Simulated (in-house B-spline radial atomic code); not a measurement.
**Yb⁷⁺: density, ELF and screening along the radius**

How do the shells of Yb⁷⁺ show in real space, and how much do the settings move them?

The numbers are computed with in-house B-spline radial atomic code version 1 (several methods, spin-polarised, as named in each step; spherical all-electron atom at the radial basis limit), except any that are marked as measured or tabulated.

### 1 The atom as given

* element: ytterbium (Z = 70)
* charge: +7
* electrons: 63
* configuration: [Kr] 4d10 4f12 5s2 5p3
* nucleus: point (non-relativistic runs) or finite (X2C runs)

The outer shells:

[Kr] 4d10 4f12 5s2 5p3
```
[Kr] core
4d [↑↓][↑↓][↑↓][↑↓][↑↓]
4f [↑↓][↑↓][↑↓][↑↓][↑↓][↑ ][↑ ]
5s [↑↓]
5p [↑ ][↑ ][↑ ]
```

Where spins are not typed, each open shell is filled with up spins first.

### 2 PBE, X2C

Settings of the run:

```ini
Z = 70
electrons = 63.0
configuration = [Kr] 4d10 4f12 5s2 5p3
hamiltonian = x2c
method = pbe,pbe
spin_polarised = True
nucleus = fermi
rms_radius = 5.3108
mass_number = 174
atomic_mass = 173.938867545
speed_of_light = 137.035999084
```

Run with:

```
> python run_scf.py task.json out
```

The settings of every run stand in task.json; they run in order.

Main fields of the result record, rounded:

```text
{
  "status": "converged",
  "scf [iteration, energy, orbital gradient]": [
    [1, -13987.3377133, 1.0],
    [2, -14002.0177436, 1.68],
    [3, -14044.7424751, 0.314],
    [4, -14045.7164958, 0.0992],
    [5, -14045.829616, 0.0393],
    [6, -14045.8415477, 0.0163],
    [7, -14045.8475775, 0.00253],
    [8, -14045.8476667, 9.86e-05],
    [9, -14045.8476668, 1.99e-06],
    [10, -14045.8476668, 1.33e-07]
  ],
  "energy [hartree]": {"total": -14045.8476668, "kinetic": 15613.5589839, "nuclear": -34638.7511707, "coulomb": 5273.12345912, "xc": -293.778939127},
  "orbitals [hartree, bohr; first row names the columns]": [
    ["name", "occ", "eps", "<r>", "<r^2>", "<1/r>", "r_max"],
    ["1s up", 1.0, -2247.8548, 0.018893, 0.00049775, 87.638, 0.01146],
    ["1s down", 1.0, -2247.8433, 0.018893, 0.00049775, 87.638, 0.01146],
    ["2s up", 1.0, -384.28223, 0.082593, 0.0081253, 20.37, 0.070432],
    ["2s down", 1.0, -384.2756, 0.082592, 0.0081251, 20.37, 0.070432],
    ["2p up", 3.0, -340.10328, 0.073635, 0.0066383, 17.462, 0.057019],
    ["2p down", 3.0, -340.09292, 0.073635, 0.0066383, 17.462, 0.05702],
    ["3s up", 1.0, -89.878444, 0.21631, 0.053622, 7.3309, 0.19962],
    ["3s down", 1.0, -89.835096, 0.21626, 0.053594, 7.333, 0.1996],
    ["3p up", 3.0, -76.490149, 0.21561, 0.053991, 6.5474, 0.19641],
    ["3p down", 3.0, -76.44561, 0.21554, 0.053958, 6.5494, 0.19639],
    ["3d up", 5.0, -59.745118, 0.19609, 0.045121, 6.1272, 0.16022],
    ["3d down", 5.0, -59.709246, 0.19602, 0.045082, 6.1291, 0.16019],
    ["4s up", 1.0, -21.03126, 0.48724, 0.26826, 3.0377, 0.45545],
    ["4s down", 1.0, -20.943803, 0.48723, 0.26819, 3.0366, 0.45553],
    ["4p up", 3.0, -16.60638, 0.51627, 0.30343, 2.7089, 0.47574],
    ["4p down", 3.0, -16.519272, 0.51608, 0.30311, 2.7087, 0.47583],
    ["4d up", 5.0, -10.67151, 0.55662, 0.35931, 2.3829, 0.49054],
    ["4d down", 5.0, -10.580736, 0.55575, 0.35793, 2.385, 0.49059],
    ["4f up", 7.0, -4.1665741, 0.67403, 0.56434, 1.8749, 0.47614],
    ["4f down", 5.0, -4.0571014, 0.66821, 0.55401, 1.887, 0.47572],
    ["5s up", 1.0, -5.7664788, 1.1227, 1.4065, 1.2053, 1.0372],
    ["5s down", 1.0, -5.5952798, 1.1233, 1.4101, 1.2077, 1.0333],
    ["5p up", 3.0, -4.590541, 1.2572, 1.7679, 1.0464, 1.1514]
  ],
  "sum_r [bohr^k]": {"-1": 510.3051, "1": 28.0414, "2": 21.72237},
  "radius_at_0.001 [bohr]": 2.588,
  "radius_enclosing_fraction [bohr]": {"0.5": 0.3551, "0.9": 0.9628, "0.99": 1.722},
  "slater [hartree]": {
    "F0(4f up,4f up)": 1.365,
    "F2(4f up,4f up)": 0.65618,
    "F4(4f up,4f up)": 0.41304,
    "F6(4f up,4f up)": 0.29751,
    "F0(4f up,4f down)": 1.3707,
    "F2(4f up,4f down)": 0.6599,
    "F4(4f up,4f down)": 0.4156,
    "F6(4f up,4f down)": 0.29943,
    "F0(4f up,5p up)": 0.8577,
    "F2(4f up,5p up)": 0.29482,
    "G2(4f up,5p up)": 0.13826,
    "G4(4f up,5p up)": 0.11145,
    "F0(4f down,4f down)": 1.3765,
    "F2(4f down,4f down)": 0.66369,
    "F4(4f down,4f down)": 0.41822,
    "F6(4f down,4f down)": 0.30138,
    "F0(4f down,5p up)": 0.85904,
    "F2(4f down,5p up)": 0.2932,
    "F0(5p up,5p up)": 0.7147,
    "F2(5p up,5p up)": 0.39067
  }
}
```

It took 0.34 s on 1 thread, shared host.

radius_at_0.001 is where the density falls to 0.001 electrons per bohr³.

The record's radial tables, every 2nd point:

```
r (bohr)  4πr²n (1/bohr)      ELF  screened charge r·V (e)  reduced gradient s  4πr²(n↑−n↓)
 0.00335           43.47   0.9988                    68.34              0.6667      0.00008
 0.00505           64.54   0.9973                    67.55              0.6308     0.001277
 0.00761           85.69   0.9908                    66.43              0.6422     0.005920
  0.0115           97.11   0.9512                    64.86              0.6980      0.02125
  0.0173           91.50   0.7038                    62.76              0.7473      0.06210
  0.0261           83.14   0.3301                    59.88              0.5653       0.1424
  0.0393           102.1   0.5013                    56.04              0.2863       0.2129
  0.0592           126.9   0.7433                    51.10              0.3737       0.1227
  0.0893           104.6   0.4561                    45.13              0.4825     0.007588
   0.135           104.2   0.4809                    38.07              0.2144       0.4649
   0.203           103.4   0.7154                    30.49              0.4231       0.8554
   0.306           55.10   0.2486                    23.07              0.3779        2.273
   0.461           65.11   0.6926                    15.83              0.2505        3.663
   0.694           35.99   0.5171                    10.67              0.5794        2.468
    1.05           13.02   0.3760                    8.065              0.6697        4.132
    1.58           3.533   0.4590                    7.137               1.426        2.001
    2.38          0.1988  0.04925                    7.004               5.614       0.1393
    3.58       0.0009464  0.00007                    7.000               47.53    0.0007307
```

### 3 Hartree-Fock, X2C

The settings differ from step 2 so:

```diff
@@ -4,3 +4,3 @@
 hamiltonian = x2c
-method = pbe,pbe
+method = hf
 spin_polarised = True
```

Main fields:

```text
{
  "status": "converged",
  "iterations": 11,
  "energy [hartree]": {"total": -14041.3825324, "kinetic": 15608.8854558, "nuclear": -34637.6367534, "coulomb": 5275.71490215, "exact_exchange": -288.346136983},
  "orbitals [hartree, bohr; first row names the columns]": [
    ["name", "occ", "eps", "<r>"],
    ["1s up", 1.0, -2269.5046, 0.018887],
    ["1s down", 1.0, -2269.4813, 0.018887],
    ["2s up", 1.0, -392.85286, 0.082513],
    ["2s down", 1.0, -392.8391, 0.08251],
    ["2p up", 3.0, -347.39257, 0.073659],
    ["2p down", 3.0, -347.3676, 0.073661],
    ["3s up", 1.0, -93.952013, 0.2157],
    ["3s down", 1.0, -93.864745, 0.21561],
    ["3p up", 3.0, -79.934022, 0.2152],
    ["3p down", 3.0, -79.828267, 0.2151],
    ["3d up", 5.0, -62.396759, 0.1961],
    ["3d down", 5.0, -62.303597, 0.19587],
    ["4s up", 1.0, -22.977604, 0.48747],
    ["4s down", 1.0, -22.764913, 0.4877],
    ["4p up", 3.0, -18.260315, 0.51598],
    ["4p down", 3.0, -18.023163, 0.51668],
    ["4d up", 5.0, -11.851132, 0.55746],
    ["4d down", 5.0, -11.59145, 0.55585],
    ["4f up", 7.0, -4.7256136, 0.66379],
    ["4f down", 5.0, -4.5681135, 0.65962],
    ["5s up", 1.0, -6.2868545, 1.1361],
    ["5s down", 1.0, -5.7292957, 1.139],
    ["5p up", 3.0, -4.9027149, 1.2649]
  ],
  "sum_r [bohr^k]": {"-1": 510.2699, "1": 27.98073, "2": 21.60531}
}
```

It took 0.57 s on 1 thread, shared host.

Fields along the radius, from the same record (one point in 4):

```
r (bohr)  4πr²n (1/bohr)      ELF  screened charge r·V (e)  reduced gradient s  4πr²(n↑−n↓)
 0.00336           43.56   0.9989                    68.33              0.6653    0.0002683
 0.00763           85.82   0.9908                    66.42              0.6419     0.006203
  0.0173           91.51   0.7043                    62.76              0.7479      0.06148
  0.0394           102.3   0.5036                    56.02              0.2851       0.2104
  0.0896           104.2   0.4519                    45.07              0.4827    -0.004524
   0.204           103.0   0.7155                    30.38              0.4276       0.8548
   0.463           65.43   0.6958                    15.72              0.2500        3.725
    1.05           12.78   0.3659                    8.053              0.6804        4.073
    2.39          0.1891  0.06260                    7.004               5.782       0.1347
```

### 4 M06-L, X2C

The settings differ from step 3 so:

```diff
@@ -4,3 +4,3 @@
 hamiltonian = x2c
-method = hf
+method = m06l
 spin_polarised = True
```

Main fields:

```text
{
  "status": "converged",
  "warnings": ["states collapsed into the nucleus by a negative tau potential were left out of the aufbau"],
  "iterations": 22,
  "energy [hartree]": {"total": -14045.64464, "kinetic": 15610.8473103, "nuclear": -34637.8065027, "coulomb": 5275.01438399, "xc": -293.699831574},
  "orbitals [hartree, bohr; first row names the columns]": [
    ["name", "occ", "eps", "<r>"],
    ["1s up", 1.0, -2250.7977, 0.018894],
    ["1s down", 1.0, -2250.7838, 0.018894],
    ["2s up", 1.0, -385.84328, 0.082536],
    ["2s down", 1.0, -385.83676, 0.082535],
    ["2p up", 3.0, -341.18721, 0.073652],
    ["2p down", 3.0, -341.17378, 0.073652],
    ["3s up", 1.0, -90.685142, 0.21583],
    ["3s down", 1.0, -90.633587, 0.21576],
    ["3p up", 3.0, -77.056538, 0.21537],
    ["3p down", 3.0, -77.000789, 0.21528],
    ["3d up", 5.0, -60.067809, 0.19617],
    ["3d down", 5.0, -60.019905, 0.19607],
    ["4s up", 1.0, -21.428166, 0.48684],
    ["4s down", 1.0, -21.311655, 0.48718],
    ["4p up", 3.0, -16.900087, 0.51561],
    ["4p down", 3.0, -16.78674, 0.51579],
    ["4d up", 5.0, -10.818229, 0.55592],
    ["4d down", 5.0, -10.700943, 0.55542],
    ["4f up", 7.0, -4.1759282, 0.67096],
    ["4f down", 5.0, -4.0386786, 0.66766],
    ["5s up", 1.0, -5.7769735, 1.1242],
    ["5s down", 1.0, -5.564853, 1.1255],
    ["5p up", 3.0, -4.5831812, 1.2551]
  ],
  "sum_r [bohr^k]": {"-1": 510.279, "1": 28.00433, "2": 21.63412}
}
```

Run time: 0.9 s. Hardware: 1 thread, shared host.

Meta-GGA runs start from a PBE run whose iterations are not counted.

Fields along the radius, from the same record (one point in 4):

```
r (bohr)  4πr²n (1/bohr)      ELF  screened charge r·V (e)  reduced gradient s  4πr²(n↑−n↓)
 0.00335           43.44   0.9989                    68.34              0.6656    0.0003760
 0.00761           85.71   0.9908                    66.43              0.6416     0.006406
  0.0173           91.50   0.7038                    62.76              0.7483      0.06157
  0.0393           102.0   0.5012                    56.04              0.2854       0.2118
  0.0892           104.5   0.4566                    45.15              0.4850     0.009938
   0.203           103.7   0.7172                    30.48              0.4230       0.8617
   0.460           65.35   0.6927                    15.85              0.2451        3.738
    1.05           12.91   0.3746                    8.059              0.6724        4.135
    2.37          0.1868  0.04339                    7.004               5.972       0.1262
```

### 5 TPSS, X2C

The settings differ from step 4 so:

```diff
@@ -4,3 +4,3 @@
 hamiltonian = x2c
-method = m06l
+method = tpss,tpss
 spin_polarised = True
```

Main fields:

```text
{
  "status": "converged",
  "iterations": 8,
  "energy [hartree]": {"total": -14045.4911338, "kinetic": 15612.3846644, "nuclear": -34636.823813, "coulomb": 5272.35935733, "xc": -293.411342573},
  "orbitals [hartree, bohr; first row names the columns]": [
    ["name", "occ", "eps", "<r>"],
    ["1s up", 1.0, -2249.4139, 0.018888],
    ["1s down", 1.0, -2249.4018, 0.018888],
    ["2s up", 1.0, -384.52479, 0.082565],
    ["2s down", 1.0, -384.52009, 0.082564],
    ["2p up", 3.0, -340.21969, 0.073627],
    ["2p down", 3.0, -340.21035, 0.073627],
    ["3s up", 1.0, -90.007479, 0.21616],
    ["3s down", 1.0, -89.971488, 0.2161],
    ["3p up", 3.0, -76.561284, 0.21552],
    ["3p down", 3.0, -76.521749, 0.21545],
    ["3d up", 5.0, -59.753186, 0.19612],
    ["3d down", 5.0, -59.718473, 0.19604],
    ["4s up", 1.0, -21.094908, 0.48731],
    ["4s down", 1.0, -21.008372, 0.48743],
    ["4p up", 3.0, -16.652091, 0.51629],
    ["4p down", 3.0, -16.565951, 0.51622],
    ["4d up", 5.0, -10.687307, 0.55679],
    ["4d down", 5.0, -10.595496, 0.55597],
    ["4f up", 7.0, -4.1598353, 0.67435],
    ["4f down", 5.0, -4.0458112, 0.66828],
    ["5s up", 1.0, -5.7797521, 1.1237],
    ["5s down", 1.0, -5.588575, 1.1229],
    ["5p up", 3.0, -4.5986169, 1.2563]
  ],
  "sum_r [bohr^k]": {"-1": 510.2725, "1": 28.04415, "2": 21.7211}
}
```

Wall time 0.51 s (1 thread, shared host).

Fields along the radius, from the same record (one point in 4):

```
r (bohr)  4πr²n (1/bohr)      ELF  screened charge r·V (e)  reduced gradient s  4πr²(n↑−n↓)
 0.00335           43.46   0.9988                    68.34              0.6662    0.0001140
 0.00761           85.71   0.9908                    66.43              0.6420     0.005952
  0.0173           91.51   0.7039                    62.76              0.7476      0.06198
  0.0393           102.1   0.5014                    56.05              0.2859       0.2128
  0.0892           104.6   0.4571                    45.15              0.4834     0.008446
   0.203           103.5   0.7161                    30.49              0.4236       0.8527
   0.460           65.19   0.6920                    15.87              0.2485        3.672
    1.05           13.03   0.3764                    8.065              0.6688        4.130
    2.38          0.1958  0.04733                    7.004               5.645       0.1362
```

### 6 LDA (PW92), X2C

The settings differ from step 5 so:

```diff
@@ -4,3 +4,3 @@
 hamiltonian = x2c
-method = tpss,tpss
+method = lda,pw
 spin_polarised = True
```

Main fields:

```text
{
  "status": "converged",
  "iterations": 10,
  "energy [hartree]": {"total": -14036.3584892, "kinetic": 15597.0284747, "nuclear": -34621.4123755, "coulomb": 5272.20986064, "xc": -284.184449075},
  "orbitals [hartree, bohr; first row names the columns]": [
    ["name", "occ", "eps", "<r>"],
    ["1s up", 1.0, -2245.6533, 0.01891],
    ["1s down", 1.0, -2245.6409, 0.01891],
    ["2s up", 1.0, -383.96532, 0.082654],
    ["2s down", 1.0, -383.95636, 0.082653],
    ["2p up", 3.0, -340.01804, 0.073656],
    ["2p down", 3.0, -340.00646, 0.073656],
    ["3s up", 1.0, -89.794206, 0.21655],
    ["3s down", 1.0, -89.748236, 0.2165],
    ["3p up", 3.0, -76.472551, 0.21575],
    ["3p down", 3.0, -76.425896, 0.2157],
    ["3d up", 5.0, -59.757105, 0.19616],
    ["3d down", 5.0, -59.718967, 0.19609],
    ["4s up", 1.0, -20.997204, 0.48754],
    ["4s down", 1.0, -20.909679, 0.48748],
    ["4p up", 3.0, -16.590484, 0.51652],
    ["4p down", 3.0, -16.502766, 0.51632],
    ["4d up", 5.0, -10.673064, 0.55674],
    ["4d down", 5.0, -10.582386, 0.55603],
    ["4f up", 7.0, -4.1808289, 0.67342],
    ["4f down", 5.0, -4.0759846, 0.66918],
    ["5s up", 1.0, -5.7744939, 1.1225],
    ["5s down", 1.0, -5.6259279, 1.1229],
    ["5p up", 3.0, -4.5989605, 1.2567]
  ],
  "sum_r [bohr^k]": {"-1": 510.0173, "1": 28.04633, "2": 21.72786}
}
```

Wall time 0.31 s (1 thread, shared host).

The record's radial tables, every 4th point:

```
r (bohr)  4πr²n (1/bohr)      ELF  screened charge r·V (e)  reduced gradient s  4πr²(n↑−n↓)
 0.00335           43.36   0.9988                    68.34              0.6664      0.00008
 0.00761           85.56   0.9908                    66.43              0.6419     0.005954
  0.0173           91.50   0.7044                    62.76              0.7467      0.06253
  0.0393           102.1   0.5009                    56.05              0.2868       0.2142
  0.0892           104.7   0.4579                    45.15              0.4821     0.007987
   0.203           103.4   0.7148                    30.49              0.4225       0.8677
   0.461           64.98   0.6920                    15.84              0.2515        3.692
    1.05           13.03   0.3761                    8.066              0.6712        4.105
    2.38          0.1963  0.04850                    7.004               5.691       0.1374
```

### 7 Results

| run | total energy (hartree) | highest level (eV) | radius holding 50 / 90 / 99 % (bohr) | radius at n = 0.001 (bohr) | ELF minima on the full grid (bohr) |
| --- | --- | --- | --- | --- | --- |
| PBE, X2C | -14045.8477 | -110.40 | 0.355 / 0.963 / 1.72 | 2.59 | 0.026, 0.11, 0.31, 0.85 |
| Hartree-Fock, X2C | -14041.3825 | -124.30 | 0.355 / 0.957 / 1.72 | 2.58 | 0.026, 0.11, 0.31, 0.86 |
| M06-L, X2C | -14045.6446 | -109.90 | 0.355 / 0.960 / 1.72 | 2.56 | 0.026, 0.11, 0.30, 0.85 |
| TPSS, X2C | -14045.4911 | -110.09 | 0.355 / 0.963 / 1.72 | 2.58 | 0.026, 0.11, 0.30, 0.85 |
| LDA (PW92), X2C | -14036.3585 | -110.91 | 0.355 / 0.963 / 1.72 | 2.58 | 0.026, 0.11, 0.31, 0.85 |

**Reading.** In the first run ELF has 4 minima on the grid, which mark the borders between shells. On the record's full grid the screened charge (r times the electrostatic potential) falls from 69.9 near the nucleus to 7.00 at 4.4 bohr; far out it tends to the net charge, 7. The grid is coarse (about 23 % a step), so the places of minima are rough. For X2C runs ELF uses the non-relativistic kinetic energy density, and the fields carry no picture-change correction.
